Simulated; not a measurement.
# Lu2Se3: one candidate of a structure search, part 3 of 3

Aim: relax a trial structure of Lu2Se3 and see where it ends.

DFT PBE, scalar-relativistic, plane waves, PAW.

## (6) Variant: preconditioner kerker_dos

Input file input.yaml:

```yaml
crystal:
  lattice:
    - [6.9620487244, 0.0, 0.0]
    - [-3.4810243622, 6.0293110577, 0.0]
    - [0.0, 0.0, 3.6272100443]
  atoms:
    - { symbol: Lu, position: [0.3333333333, 0.6666666667, 0.5] }
    - { symbol: Lu, position: [0.6666666667, 0.3333333333, 0.5] }
    - { symbol: Se, position: [0.3847672799, 0.3847672799, 0.0] }
    - { symbol: Se, position: [0.6152327201, 0.0, 0.0] }
    - { symbol: Se, position: [0.0, 0.6152327201, 0.0] }
basis:
  ecutwfc: 420
kpoints:
  mp_grid: { grid: [6, 6, 8] }
hamiltonian:
  xc: pbe
scf:
  occupations: { method: gaussian, width: 0.02 }
  mixing: { preconditioner: kerker_dos }
output:
  forces: true
  eigenvalues: true
  stress: true
```

On the command line:

```sh
$ dft run input.yaml --threads 1 --pin off --max-ram 2560MiB --backend cpu --events-out ev --progress --plain --runs-dir out
```

Output, shortened:

```text
Warning: RAYON_NUM_THREADS=1 ignored (pool sized by the plan → 1); use --threads N
[...]
Pseudopotentials: kind: paw
Pseudopotential: Lu, paw, valence charge 25, recommended cutoff 420 eV (normal), Lu.paw
Pseudopotential: Se, paw, valence charge 16, recommended cutoff 420 eV (normal), Se.paw
Functional definition: PBE
[...]
Crystal: 5 atoms, lattice volume = 152.257 Å³
[...]
  atom   2  Lu     0.00000000     0.00000000     0.00000000
  atom   3  Se     0.00203092     0.00351765     0.00000000
  atom   4  Se    -0.00406183     0.00000000     0.00000000
  atom   5  Se     0.00203092    -0.00351765     0.00000000
[...]
--- Stress (GPa, compression-positive) ---
        0.008326       0.000000       0.000000
        0.000000       0.008326       0.000000
        0.000000       0.000000      -0.001790
  P = ⅓ Tr σ = 0.0050 GPa (0.050 kbar)
--- Band table (eV; the first three rows and the last of 35) ---
[...]
```

Wall time 27 s (1 thread of Intel Xeon Platinum 8375C at 2.90GHz (Ice Lake), shared host); peak memory 0.57 GiB.

```tsv
run	ending	energy change	pressure (GPa)	gap (eV)	force (eV/Å)	cycles	time
step 5	converged	0	0.0	1.23	0.00	-	2.8 min
variant	converged	0.0 meV/atom	0.0	1.23	0.00	8	27 s
```

The changed mixing doesn't alter the result here (within 0.5 meV/atom).

## (7) What came out

The summary covers parts 1 to 3. Changes of volume or cell count from the first structure of part 1.

| quantity | value |
| --- | --- |
| symmetry at the end (tolerance 0.02 Å) | space group P-62m (No. 189) |
| conventional cell | a = 6.962 Å, b = 6.962 Å, c = 3.627 Å, α = 90.00°, β = 90.00°, γ = 120.00° |
| volume | 30.45 Å³/atom |
| energy over the elements | -1.64 eV/atom |
| gap on the mesh | 1.23 eV |

In words: The symmetry goes from space group P321 (No. 150) to space group P-62m (No. 189), and the volume per atom grows by 25.8 % from the first guess. It lies below the elements, which doesn't yet make it stable: competing phases were not computed in this session. No finished test with a distortion of lower symmetry is shown, so the end may be a saddle point. These runs have no spin-orbit coupling; with Lu it would split and shift bands. Where forces pass 15 eV/Å atoms stand far too close, the PAW spheres overlap strongly and those numbers are rough.
